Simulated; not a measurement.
# Si3P2: what a guessed cell relaxes into

The task: take a trial cell of Si3P2 to zero force and stress.

Method: DFT PBE, scalar-relativistic, plane waves, PAW.

## (1) Starting point

It takes space group Pmmm (No. 47, orthorhombic). The conventional cell has a = 3.971 Å, b = 4.885 Å, c = 5.888 Å, α = 90.00°, β = 90.00°, γ = 90.00°. Si (site symmetry mmm) is surrounded by 2 P at 1.99 Å. Around Si (site symmetry mmm) lie 2 Si at 1.99 Å. P (site symmetry mmm) has 2 P at 2.44 Å as nearest neighbours. P (site symmetry mmm) has 2 Si at 1.99 Å as nearest neighbours.

Coordinates:

```cif
data_structure
_symmetry_space_group_name_H-M 'P 1'
_symmetry_Int_Tables_number 1
_cell_length_a 3.9706
_cell_length_b 4.8846
_cell_length_c 5.8885
_cell_angle_alpha 90.000
_cell_angle_beta 90.000
_cell_angle_gamma 90.000
_cell_volume 114.20
loop_
_atom_site_label
_atom_site_type_symbol
_atom_site_fract_x
_atom_site_fract_y
_atom_site_fract_z
_atom_site_occupancy
Si1 Si 0.00000 0.00000 0.50000 1
Si2 Si 0.50000 0.00000 0.00000 1
Si3 Si 0.00000 0.00000 0.00000 1
P1 P 0.50000 0.50000 0.50000 1
P2 P 0.50000 0.00000 0.50000 1
```

A structure generator made this guess: species swapped into a database cell of Zr3Cd2 (Pmmm, No. 47), with Si on the Zr sites and P on the Cd sites. The dimensions are guesses.

## (2) A first look at the guess

The input, input.yaml:

```yaml
crystal:
  lattice:
    - [3.97058538, 0.0, 0.0]
    - [0.0, 4.88456899, 0.0]
    - [0.0, 0.0, 5.88845292]
  atoms:
    - { symbol: Si, position: [0.0, 0.0, 0.5] }
    - { symbol: Si, position: [0.5, 0.0, 0.0] }
    - { symbol: Si, position: [0.0, 0.0, 0.0] }
    - { symbol: P, position: [0.5, 0.5, 0.5] }
    - { symbol: P, position: [0.5, 0.0, 0.5] }
basis:
  ecutwfc: 420
kpoints:
  mp_grid: { grid: [4, 4, 4] }
hamiltonian:
  xc: pbe
scf:
  occupations: { method: gaussian, width: 0.1 }
  lower_state_search: "off"
output:
  forces: true
  stress: true
  eigenvalues: true
```

Started as:

```
$ dft run input.yaml --threads 1 --pin off --max-ram 2560MiB --backend cpu --events-out ev --progress --plain --runs-dir out
```

Log, cut to the lines that bear on the results:

```text
Warning: RAYON_NUM_THREADS=1 ignored (pool sized by the plan → 1); use --threads N
[...]
Pseudopotentials: kind: paw
Pseudopotential: Si, paw, valence charge 4, recommended cutoff 420 eV (normal), Si.paw
Pseudopotential: P, paw, valence charge 5, recommended cutoff 420 eV (normal), P.paw
Functional definition: PBE
[...]
Crystal: 5 atoms, lattice volume = 114.204 Å³
Basis set: ecut = 420 eV, 2267 PW (Γ), exchange–correlation on 54×72×80 points (8 copies of the dense FFT grid, shifted against one another)
Bands: 16, of which v1, the nominal top of the filled ones, is band 11 counted from 1 (10 counted from 0)
Symmetry: 8 space group operations
Space group: Pmmm (ITA 47), of the structure as read, at distance tolerance 4.9e-5 Å
k-points: 27 of 64
[...]
SCF iter   1: F=—  HF=-3410.186610 eV  |F-HF|=—  |Δ(HF+E_count)|=         —  Δρ=8.90e-3  dr2=3.18e-1  ethr=1.77e-3  ⟨swp⟩=8.6  Hψ=3231  notcnv=0
[...]
SCF iter   8: F=-3410.147203 eV  HF=-3410.147203 eV  |F-HF|=1.76e-8  |Δ(HF+E_count)|=   1.41e-6  Δρ=6.41e-6  dr2=6.49e-8  ethr=4.55e-10  ⟨swp⟩=7.5  Hψ=2742  notcnv=0
[...]
SCF converged after 8 iterations
Free energy (F): -3410.147203 eV
[...]
E sigma→0 (E₀):  -3410.127964 eV
Entropy (-TS):   -0.038477 eV (-7.695 meV/atom)
Fermi energy:    4.854722 eV
[...]
--- Forces (eV/Å), atoms counted from 1 ---
  atom   1  Si     0.00000000    -0.00000000     0.00000000
  atom   2  Si    -0.00000000     0.00000000     0.00000000
  atom   3  Si     0.00000000    -0.00000000     0.00000000
  atom   4  P      0.00000000     0.00000000     0.00000000
  atom   5  P      0.00000000     0.00000000     0.00000000
[...]
--- Stress (GPa, compression-positive) ---
       50.230601       0.000000       0.000000
        0.000000      -3.663182      -0.000000
        0.000000      -0.000000      -9.061084
  P = ⅓ Tr σ = 12.5021 GPa (125.021 kbar)
--- Band table (eV; the first three rows and the last of 27) ---
  k-point 0: bands = ["-9.4433", "-5.7515", "-3.3850", "-1.7078", "-1.5267", "-1.3691", "0.8266", "1.9043", "3.0640", "4.6397", "5.6228", "5.7773", "6.4361", "7.5919", "7.7657", "8.1444"]
[...]
```

Wall time 1.4 s (1 thread of AMD EPYC 9R45 (Zen 5), shared host); peak memory 0.41 GiB.

Read-out: pressure 12.5 GPa, largest force 0.00 eV/Å, gap on this mesh none (metal). A guess like this is first relaxed loosely on the coarse mesh.

## (3) A loose first relaxation

input.yaml, as its differences from that of step 2:

```diff
@@ -24 +24,6 @@
   eigenvalues: true
+relax:
+  adjacent_minimum: "off"
+  f_tol: 0.04
+  max_steps: 70
+  cell: { stress_tol: 0.4 }
```

Started as:

```
$ dft run input.yaml --threads 1 --pin off --max-ram 2560MiB --backend cpu --events-out ev --progress --plain --runs-dir out
```

Log:

```text
Warning: RAYON_NUM_THREADS=1 ignored (pool sized by the plan → 1); use --threads N
Engine: dft, x86_64-unknown-linux-gnu
[... 4 set-up lines as earlier in the session ...]
  parameter kappa = 0.804
  parameter beta = 0.06672455060314922
  exchange = pbe_x(kappa = kappa, mu = beta*pi^2/3)
  correlation = pbe_c(beta = beta)
Crystal: 5 atoms, lattice volume = 114.204 Å³
Basis set: ecut = 420 eV, 2267 PW (Γ), exchange–correlation on 54×72×80 points (8 copies of the dense FFT grid, shifted against one another)
Bands: 16, of which v1, the nominal top of the filled ones, is band 11 counted from 1 (10 counted from 0)
[... 2 set-up lines as earlier in the session ...]
k-points: 27 of 64
Non-local potential: Si, projectors of the file, l = 0: 2, l = 1: 2, l = 2: 2
Non-local potential: P, projectors of the file, l = 0: 2, l = 1: 2, l = 2: 2
PAW form: soft (Blöchl's): semilocal exchange-correlation on the pseudo side does not see the compensation charge
PAW one-centre angular grid: Si, 110 points (default); XC on 64 Gauss nodes
PAW one-centre angular grid: P, 110 points (default); XC on 64 Gauss nodes
Initial density: superposition of atomic densities (neutral atoms: chi_scale 0, normalization atom), corrected by the library's trained network
Initial wavefunctions: pseudopotential atomic-orbital guess
Functional: x = pbe(κ = 0.804, μ = 0.2195149727645171), c = pbe(β = 0.06672455060314922)
SCF iter   1: F=—  HF=-3410.186613 eV  |F-HF|=—  |Δ(HF+E_count)|=         —  Δρ=8.90e-3  dr2=3.18e-1  ethr=1.77e-3  ⟨swp⟩=8.7  Hψ=3233  notcnv=0
preconditioner: auto → LDOS  [metal: Δε(μ)=0.028 eV  Ē_g=7.440 eV  σ=0.100 eV  W_gap=0.15  n_scr=18 (ndim 8)  ℏωp=16.3 eV  f_vac=0.022  D(μ)=5.99/eV (n_scr^D=54)  β→1.0]
SCF iter   2: F=—  HF=-3410.151291 eV  |F-HF|=—  |Δ(HF+E_count)|=   3.53e-2  Δρ=3.37e-3  dr2=5.21e-2  ethr=1.44e-3  ⟨swp⟩=1.5  Hψ=663  notcnv=0  defer=2
preconditioner: auto → Kerker (q_TF=auto, 2.073 Å⁻¹)  [metal: Δε(μ)=0.017 eV  Ē_g=7.436 eV  σ=0.100 eV  W_gap=0.09  n_scr=18 (ndim 8)  ℏωp=16.3 eV  f_vac=0.004  D(μ)=7.46/eV (n_scr^D=78)  β→0.5]
SCF iter   3: F=—  HF=-3410.151566 eV  |F-HF|=—  |Δ(HF+E_count)|=   2.74e-4  Δρ=3.67e-3  dr2=4.62e-2  ethr=2.37e-4  ⟨swp⟩=2.3  Hψ=599  notcnv=0  defer=3
SCF iter   4: F=—  HF=-3410.147232 eV  |F-HF|=—  |Δ(HF+E_count)|=   4.33e-3  Δρ=1.13e-3  dr2=3.53e-3  ethr=2.10e-4  ⟨swp⟩=1.0  Hψ=428  notcnv=0  defer=3
SCF iter   5: F=—  HF=-3410.147017 eV  |F-HF|=—  |Δ(HF+E_count)|=   2.15e-4  Δρ=2.53e-4  dr2=1.57e-4  ethr=1.60e-5  ⟨swp⟩=1.8  Hψ=514  notcnv=0  defer=3
SCF iter   6: F=—  HF=-3410.147074 eV  |F-HF|=—  |Δ(HF+E_count)|=   5.68e-5  Δρ=5.93e-5  dr2=1.44e-5  ethr=7.14e-7  ⟨swp⟩=2.3  Hψ=692  notcnv=0  defer=3
SCF iter   7: F=—  HF=-3410.147202 eV  |F-HF|=—  |Δ(HF+E_count)|=   1.27e-4  Δρ=2.35e-5  dr2=2.24e-6  ethr=6.53e-8  ⟨swp⟩=2.4  Hψ=733  notcnv=0  defer=3
SCF iter   8: F=-3410.147203 eV  HF=-3410.147203 eV  |F-HF|=1.75e-8  |Δ(HF+E_count)|=   1.32e-6  Δρ=6.37e-6  dr2=6.35e-8  ethr=4.55e-10  ⟨swp⟩=7.4  Hψ=2726  notcnv=0
SCF 1 converged in 8 iterations: F = -3410.147203 eV  dr2 = 6.35e-8
relax step   1: F+E_penalty+E_count = -3410.14720290 eV  Δ(F+E_penalty+E_count) = +0.000e0 eV  max|allowed force component| = 2.712e-30 eV/Å  Δτ_max = 0.0000 Å  P = +12.502 GPa  Ω = 114.204 Å³  (8 SCF iters, dr2 threshold 1.00e-7 eV, accepted)
Crystal: 5 atoms, lattice volume = 117.245 Å³
Basis set: ecut = 420 eV, 2279 PW (Γ), exchange–correlation on 54×72×80 points (8 copies of the dense FFT grid, shifted against one another)
Initial density: handed on by an earlier stage of this run
Initial wavefunctions: those handed on with the density
iter 1 solved again at ethr=1.59e-3 eV; its pass at ethr=3.10e-3 eV (dr2=3.49e-1 eV) is discarded
SCF iter   1: F=—  HF=-3411.945129 eV  |F-HF|=—  |Δ(HF+E_count)|=         —  Δρ=1.15e-2  dr2=3.49e-1  ethr=1.59e-3  ⟨swp⟩=1.0  Hψ=3336  notcnv=0
preconditioner: auto → Kerker (q_TF=auto, 2.064 Å⁻¹)  [metal: Δε(μ)=0.013 eV  Ē_g=7.205 eV  σ=0.100 eV  W_gap=0.07  n_scr=18 (ndim 8)  ℏωp=16.1 eV  f_vac=0.000  D(μ)=3.76/eV (n_scr^D=28)]
SCF iter   2: F=—  HF=-3411.889091 eV  |F-HF|=—  |Δ(HF+E_count)|=   5.60e-2  Δρ=6.52e-3  dr2=1.17e-1  ethr=1.59e-3  ⟨swp⟩=1.5  Hψ=449  notcnv=0
SCF iter   3: F=—  HF=-3411.862698 eV  |F-HF|=—  |Δ(HF+E_count)|=   2.64e-2  Δρ=1.86e-3  dr2=9.54e-3  ethr=5.31e-4  ⟨swp⟩=2.7  Hψ=777  notcnv=0
SCF iter   4: F=—  HF=-3411.862253 eV  |F-HF|=—  |Δ(HF+E_count)|=   4.45e-4  Δρ=3.49e-4  dr2=2.85e-4  ethr=4.34e-5  ⟨swp⟩=1.3  Hψ=666  notcnv=0
SCF iter   5: F=—  HF=-3411.862323 eV  |F-HF|=—  |Δ(HF+E_count)|=   7.01e-5  Δρ=1.22e-4  dr2=3.76e-5  ethr=1.30e-6  ⟨swp⟩=2.2  Hψ=667  notcnv=0
SCF iter   6: F=—  HF=-3411.862337 eV  |F-HF|=—  |Δ(HF+E_count)|=   1.42e-5  Δρ=3.55e-5  dr2=4.79e-6  ethr=1.71e-7  ⟨swp⟩=2.4  Hψ=654  notcnv=0
SCF iter   7: F=—  HF=-3411.862340 eV  |F-HF|=—  |Δ(HF+E_count)|=   2.98e-6  Δρ=1.21e-5  dr2=6.07e-7  ethr=2.18e-8  ⟨swp⟩=2.4  Hψ=649  notcnv=0
SCF iter   8: F=-3411.862340 eV  HF=-3411.862340 eV  |F-HF|=1.43e-8  |Δ(HF+E_count)|=   1.76e-7  Δρ=3.50e-6  dr2=4.45e-8  ethr=2.27e-9  ⟨swp⟩=7.8  Hψ=2178  notcnv=0
SCF 2 converged in 8 iterations: F = -3411.862340 eV  dr2 = 4.45e-8
relax step   2: F+E_penalty+E_count = -3411.86234034 eV  Δ(F+E_penalty+E_count) = -1.715e0 eV  max|allowed force component| = 6.409e-31 eV/Å  Δτ_max = 0.0000 Å  P = +5.710 GPa  Ω = 117.245 Å³  energy of the carried Pulay correction = -3.618e-4 eV  (8 SCF iters, dr2 threshold 5.00e-7 eV, accepted)
Crystal: 5 atoms, lattice volume = 116.962 Å³
Basis set: ecut = 420 eV, 2299 PW (Γ), exchange–correlation on 54×72×80 points (8 copies of the dense FFT grid, shifted against one another)
iter 1 solved again at ethr=4.95e-4 eV; its pass at ethr=3.10e-3 eV (dr2=1.09e-1 eV) is discarded
SCF iter   1: F=—  HF=-3413.287359 eV  |F-HF|=—  |Δ(HF+E_count)|=         —  Δρ=7.28e-3  dr2=1.10e-1  ethr=4.95e-4  ⟨swp⟩=1.6  Hψ=3437  notcnv=0
preconditioner: auto → Kerker (q_TF=auto, 2.065 Å⁻¹)  [metal: Δε(μ)=0.057 eV  Ē_g=7.168 eV  σ=0.100 eV  W_gap=0.31  n_scr=18 (ndim 8)  ℏωp=16.1 eV  f_vac=0.000  D(μ)=3.57/eV (n_scr^D=28)]
SCF iter   2: F=—  HF=-3413.262954 eV  |F-HF|=—  |Δ(HF+E_count)|=   2.44e-2  Δρ=3.70e-3  dr2=1.64e-2  ethr=4.95e-4  ⟨swp⟩=1.7  Hψ=515  notcnv=0
SCF iter   3: F=—  HF=-3413.257354 eV  |F-HF|=—  |Δ(HF+E_count)|=   5.60e-3  Δρ=1.25e-3  dr2=3.05e-3  ethr=7.47e-5  ⟨swp⟩=2.6  Hψ=747  notcnv=0
SCF iter   4: F=—  HF=-3413.256704 eV  |F-HF|=—  |Δ(HF+E_count)|=   6.51e-4  Δρ=2.76e-4  dr2=1.57e-4  ethr=1.39e-5  ⟨swp⟩=1.9  Hψ=600  notcnv=0
SCF iter   5: F=—  HF=-3413.256648 eV  |F-HF|=—  |Δ(HF+E_count)|=   5.62e-5  Δρ=7.44e-5  dr2=1.73e-5  ethr=7.13e-7  ⟨swp⟩=2.4  Hψ=732  notcnv=0
SCF iter   6: F=—  HF=-3413.256653 eV  |F-HF|=—  |Δ(HF+E_count)|=   4.95e-6  Δρ=2.62e-5  dr2=1.79e-6  ethr=7.87e-8  ⟨swp⟩=2.6  Hψ=721  notcnv=0
SCF iter   7: F=-3413.256654 eV  HF=-3413.256654 eV  |F-HF|=8.13e-8  |Δ(HF+E_count)|=   1.35e-6  Δρ=6.08e-6  dr2=1.19e-7  ethr=2.27e-9  ⟨swp⟩=8.3  Hψ=2333  notcnv=0
SCF 3 converged in 7 iterations: F = -3413.256654 eV  dr2 = 1.19e-7
relax step   3: F+E_penalty+E_count = -3413.25665408 eV  Δ(F+E_penalty+E_count) = -1.394e0 eV  max|allowed force component| = 1.262e-30 eV/Å  Δτ_max = 0.0000 Å  P = +0.501 GPa  Ω = 116.962 Å³  energy of the carried Pulay correction = -3.682e-4 eV  (7 SCF iters, dr2 threshold 5.00e-7 eV, accepted)
[... from here on, the SCF cycles and remarks between the steps are left out ...]
relax step   4: F+E_penalty+E_count = -3414.28836732 eV  Δ(F+E_penalty+E_count) = -1.032e0 eV  max|allowed force component| = 6.311e-31 eV/Å  Δτ_max = 0.0000 Å  P = -1.382 GPa  Ω = 111.141 Å³  energy of the carried Pulay correction = +2.307e-4 eV  (7 SCF iters, dr2 threshold 5.00e-7 eV, accepted)
relax step   5: F+E_penalty+E_count = -3414.73772081 eV  Δ(F+E_penalty+E_count) = -4.494e-1 eV  max|allowed force component| = 1.183e-30 eV/Å  Δτ_max = 0.0000 Å  P = +0.151 GPa  Ω = 104.277 Å³  energy of the carried Pulay correction = +9.963e-4 eV  (6 SCF iters, dr2 threshold 5.00e-7 eV, accepted)
relax step   6: F+E_penalty+E_count = -3414.80220104 eV  Δ(F+E_penalty+E_count) = -6.448e-2 eV  max|allowed force component| = 2.367e-31 eV/Å  Δτ_max = 0.0000 Å  P = +0.202 GPa  Ω = 103.216 Å³  energy of the carried Pulay correction = +1.104e-3 eV  (6 SCF iters, dr2 threshold 5.00e-7 eV, accepted)
relax step   7: F+E_penalty+E_count = -3414.81630425 eV  Δ(F+E_penalty+E_count) = -1.410e-2 eV  max|allowed force component| = 2.998e-30 eV/Å  Δτ_max = 0.0000 Å  P = +0.303 GPa  Ω = 102.914 Å³  energy of the carried Pulay correction = +1.131e-3 eV  (5 SCF iters, dr2 threshold 5.00e-7 eV, accepted)
relax step   8: F+E_penalty+E_count = -3414.81814138 eV  Δ(F+E_penalty+E_count) = -1.837e-3 eV  max|allowed force component| = 6.409e-31 eV/Å  Δτ_max = 0.0000 Å  P = +0.211 GPa  Ω = 103.021 Å³  energy of the carried Pulay correction = +1.110e-3 eV  (5 SCF iters, dr2 threshold 5.00e-7 eV, accepted)
relax step   9: F+E_penalty+E_count = -3414.81851765 eV  Δ(F+E_penalty+E_count) = -3.763e-4 eV  max|allowed force component| = 1.740e-30 eV/Å  Δτ_max = 0.0000 Å  P = -0.181 GPa  Ω = 103.547 Å³  energy of the carried Pulay correction = +1.047e-3 eV  (4 SCF iters, dr2 threshold 5.00e-7 eV, accepted)
relax step  10: F+E_penalty+E_count = -3414.84350683 eV  Δ(F+E_penalty+E_count) = -2.499e-2 eV  max|allowed force component| = 9.466e-31 eV/Å  Δτ_max = 0.0000 Å  P = +0.036 GPa  Ω = 103.547 Å³  stress off target by 4.68e-1 GPa  SCF on the basis re-selected at this cell (its energy is not comparable with the rows above)  (5 SCF iters)
relax step  11: F+E_penalty+E_count = -3414.84469189 eV  Δ(F+E_penalty+E_count) = -1.185e-3 eV  max|allowed force component| = 1.420e-30 eV/Å  Δτ_max = 0.0000 Å  P = +0.033 GPa  Ω = 103.567 Å³  energy of the carried Pulay correction = -9.976e-7 eV  (4 SCF iters, dr2 threshold 5.00e-7 eV, accepted)
iter 1 solved again at ethr=2.22e-7 eV; its pass at ethr=3.10e-3 eV (dr2=4.88e-5 eV) is discarded
SCF iter   1: F=—  HF=-3414.844683 eV  |F-HF|=—  |Δ(HF+E_count)|=         —  Δρ=1.99e-5  dr2=4.12e-7  ethr=2.22e-7  ⟨swp⟩=4.3  Hψ=4693  notcnv=0
preconditioner: auto → Kerker (q_TF=auto, 2.107 Å⁻¹)  [metal: Δε(μ)=0.063 eV  Ē_g=7.532 eV  σ=0.100 eV  W_gap=0.34  n_scr=18 (ndim 8)  ℏωp=17.1 eV  f_vac=0.000  D(μ)=2.76/eV (n_scr^D=18)]
SCF iter   2: F=—  HF=-3414.844705 eV  |F-HF|=—  |Δ(HF+E_count)|=   2.17e-5  Δρ=1.31e-5  dr2=2.09e-7  ethr=1.87e-9  ⟨swp⟩=2.4  Hψ=758  notcnv=0
SCF iter   3: F=—  HF=-3414.844705 eV  |F-HF|=—  |Δ(HF+E_count)|=   1.30e-7  Δρ=3.09e-6  dr2=2.34e-8  ethr=9.48e-10  ⟨swp⟩=2.6  Hψ=683  notcnv=0
SCF iter   4: F=—  HF=-3414.844705 eV  |F-HF|=—  |Δ(HF+E_count)|=   1.98e-9  Δρ=1.50e-6  dr2=3.24e-9  ethr=1.06e-10  ⟨swp⟩=2.3  Hψ=616  notcnv=0
SCF iter   5: F=-3414.844705 eV  HF=-3414.844705 eV  |F-HF|=5.59e-11  |Δ(HF+E_count)|=   1.75e-9  Δρ=5.35e-7  dr2=6.33e-10  ethr=1.45e-11  ⟨swp⟩=7.7  Hψ=2190  notcnv=0
SCF 12 converged in 5 iterations: F = -3414.844705 eV  dr2 = 6.33e-10
relax step  12: F+E_penalty+E_count = -3414.84470477 eV  Δ(F+E_penalty+E_count) = -1.288e-5 eV  max|allowed force component| = 5.522e-30 eV/Å  Δτ_max = 0.0000 Å  P = +0.034 GPa  Ω = 103.567 Å³  stress off target by 1.55e-1 GPa  SCF on the basis re-selected at this cell (its energy is not comparable with the rows above)  (5 SCF iters)
basis re-selected at this cell: Δ(F+E_penalty+E_count) = -1.288e-5 eV, ΔP = +0.001 GPa vs the last step (what re-selecting the basis moved, of the pressure what is left beyond the Pulay correction that the steps carried, after the strain that the cell walked since its last selection, with what the two solves' SCF thresholds leave and, on support functions, any second-order correction that the steps lacked; it is no measure of the basis error at this ecutwfc). This SCF's stress stands 1.55e-1 GPa from its target on what of the cell is left free (relax.cell.stress_tol is 4.00e-1 GPa) and its largest allowed force component is 5.52e-30 eV/Å (relax.f_tol is 4.00e-2 eV/Å): within both
SCF converged after 5 iterations
Free energy (F): -3414.844705 eV
Harris-Foulkes:  -3414.844705 eV  (|F-HF|=5.59e-11)
Internal energy: -3414.830894 eV  (E = F + TS)
E sigma→0 (E₀):  -3414.837800 eV
Entropy (-TS):   -0.013810 eV (-2.762 meV/atom)
Fermi energy:    6.212813 eV
--- Per-component energies (eV) ---
  E_band       = 9.141569
  E_kinetic    = 258.549882
  E_local      = -301.635524  (includes V_loc(G=0)·N_el)
  E_nonlocal   = 144.370353
  E_hartree    = 94.109039
  E_xc         = -286.835382
  E_vxc        = -259.446182  (∫ρ·V_xc dr)
  E_paw        = -2675.297266  (= ΣΔE_a)
  E_vpaw       = -20.914823  (= ΣTr[D̂ρ^β])
  E_aug_tail   = 0.000027  (compensation charges beyond the density's cutoff)
  E_ewald      = -648.092024
  E_smearing   = -0.013810  (= −TS)
  E_closure    = -0.000000  (closes the sum)
  Σ components = -3414.844705   (vs F -3414.844705, Δ=0.00e0)
--- Forces (eV/Å), atoms counted from 1 ---
  atom   1  Si     0.00000000     0.00000000     0.00000000
  atom   2  Si     0.00000000    -0.00000000     0.00000000
  atom   3  Si    -0.00000000     0.00000000     0.00000000
  atom   4  P      0.00000000     0.00000000     0.00000000
  atom   5  P     -0.00000000     0.00000000     0.00000000
  max |Σ_I F_I| component: 3.94e-30 eV/Å
--- Stress (GPa, compression-positive) ---
        0.154790      -0.000000       0.000000
       -0.000000      -0.060352      -0.000000
        0.000000      -0.000000       0.006538
  P = ⅓ Tr σ = 0.0337 GPa (0.337 kbar)
--- Band table (eV; the first three rows and the last of 27) ---
  k-point 0: bands = ["-8.4613", "-3.2618", "-0.9129", "-0.5428", "-0.5410", "-0.3256", "-0.2126", "3.8038", "3.8283", "5.3550", "5.4676", "6.7999", "6.8015", "7.9158", "8.4513", "9.6616"]
  k-point 1: bands = ["-8.3028", "-3.8272", "-1.6329", "-0.8440", "-0.3051", "-0.0553", "1.8370", "2.6829", "2.9027", "5.1869", "6.1884", "6.7751", "7.3368", "7.7224", "9.8854", "10.1221"]
  k-point 2: bands = ["-8.1138", "-4.4399", "-1.6487", "-0.7706", "0.0382", "0.4386", "0.7854", "2.0861", "4.8381", "5.1184", "6.4169", "6.5955", "6.7974", "7.3932", "9.2229", "10.1834"]
  k-point 26: bands = ["-6.6572", "-5.2054", "-2.9821", "-2.9758", "-2.3346", "2.4841", "2.4928", "4.9001", "5.7979", "5.8147", "5.9254", "7.2068", "7.6684", "7.9198", "8.9213", "8.9434"]
--- Relaxed structure (10 steps of the walk, 10 accepted, 2 SCFs on fresh bases) ---
  F+E_penalty+E_count = -3414.84470477 eV   max|allowed force component| = 5.522e-30 eV/Å   (the final SCF, on the basis selected at the relaxed cell)
  cell:  # Å, volume = 103.5671 Å³
    - [4.854096578003696, -5.8318017351989786e-33, 1.1033138417944013e-33]
    - [-7.174216188641968e-33, 4.387490674461291, -7.481648624956442e-17]
    - [1.6362352125999767e-33, -9.019288248816144e-17, 4.862920987109577]
  atoms:
    - { symbol: Si, position: [-1.333885772546947e-35, 1.5407439555097887e-33, 0.5] }
    - { symbol: Si, position: [0.49999999999999994, -1.5779245569569945e-35, 4.276423536147513e-50] }
    - { symbol: Si, position: [2.0008286588204151e-35, -1.176512563148381e-35, 0.0] }
    - { symbol: P, position: [0.49999999999999994, 0.5, 0.5] }
    - { symbol: P, position: [0.49999999999999994, 0.0, 0.5] }
```

Wall time 15 s (1 thread of AMD EPYC 9R45 (Zen 5), shared host); peak memory 0.43 GiB.

Step by step:

```
step  E - E(step 1) (eV/cell)  largest force component (eV/Å)  pressure (GPa)  volume (Å³)
   1                   0.0000                          0.0000           12.50       114.20
   2                  -1.7151                          0.0000            5.71       117.24
   3                  -3.1095                          0.0000            0.50       116.96
   4                  -4.1412                          0.0000           -1.38       111.14
   5                  -4.5905                          0.0000            0.15       104.28
   6                  -4.6550                          0.0000            0.20       103.22
   7                  -4.6691                          0.0000            0.30       102.91
   8                  -4.6709                          0.0000            0.21       103.02
   9                  -4.6713                          0.0000           -0.18       103.55
  10                  -4.6963                          0.0000            0.04       103.55
  11                  -4.6975                          0.0000            0.03       103.57
  12                  -4.6975                          0.0000            0.03       103.57
```

Step 1 is the start. Steps 10, 12 each repeat the geometry before them on a plane-wave basis chosen anew, so the energy can jump there without any move.

|  | before | after | change |
| --- | --- | --- | --- |
| a (Å) | 3.971 | 4.854 | +22.3 % |
| b (Å) | 4.885 | 4.387 | -10.2 % |
| c (Å) | 5.888 | 4.863 | -17.4 % |
| volume (Å³/atom) | 22.84 | 20.71 | -9.3 % |
| shortest distance (Å) | 1.985 | 2.194 | +10.5 % |
| space group (0.01 Å) | Pmmm | P4/mmm | changed |

Forces and stress were held to the start's 8 operations: a distortion of lower symmetry was not tested.

[end of part 1 of 2]
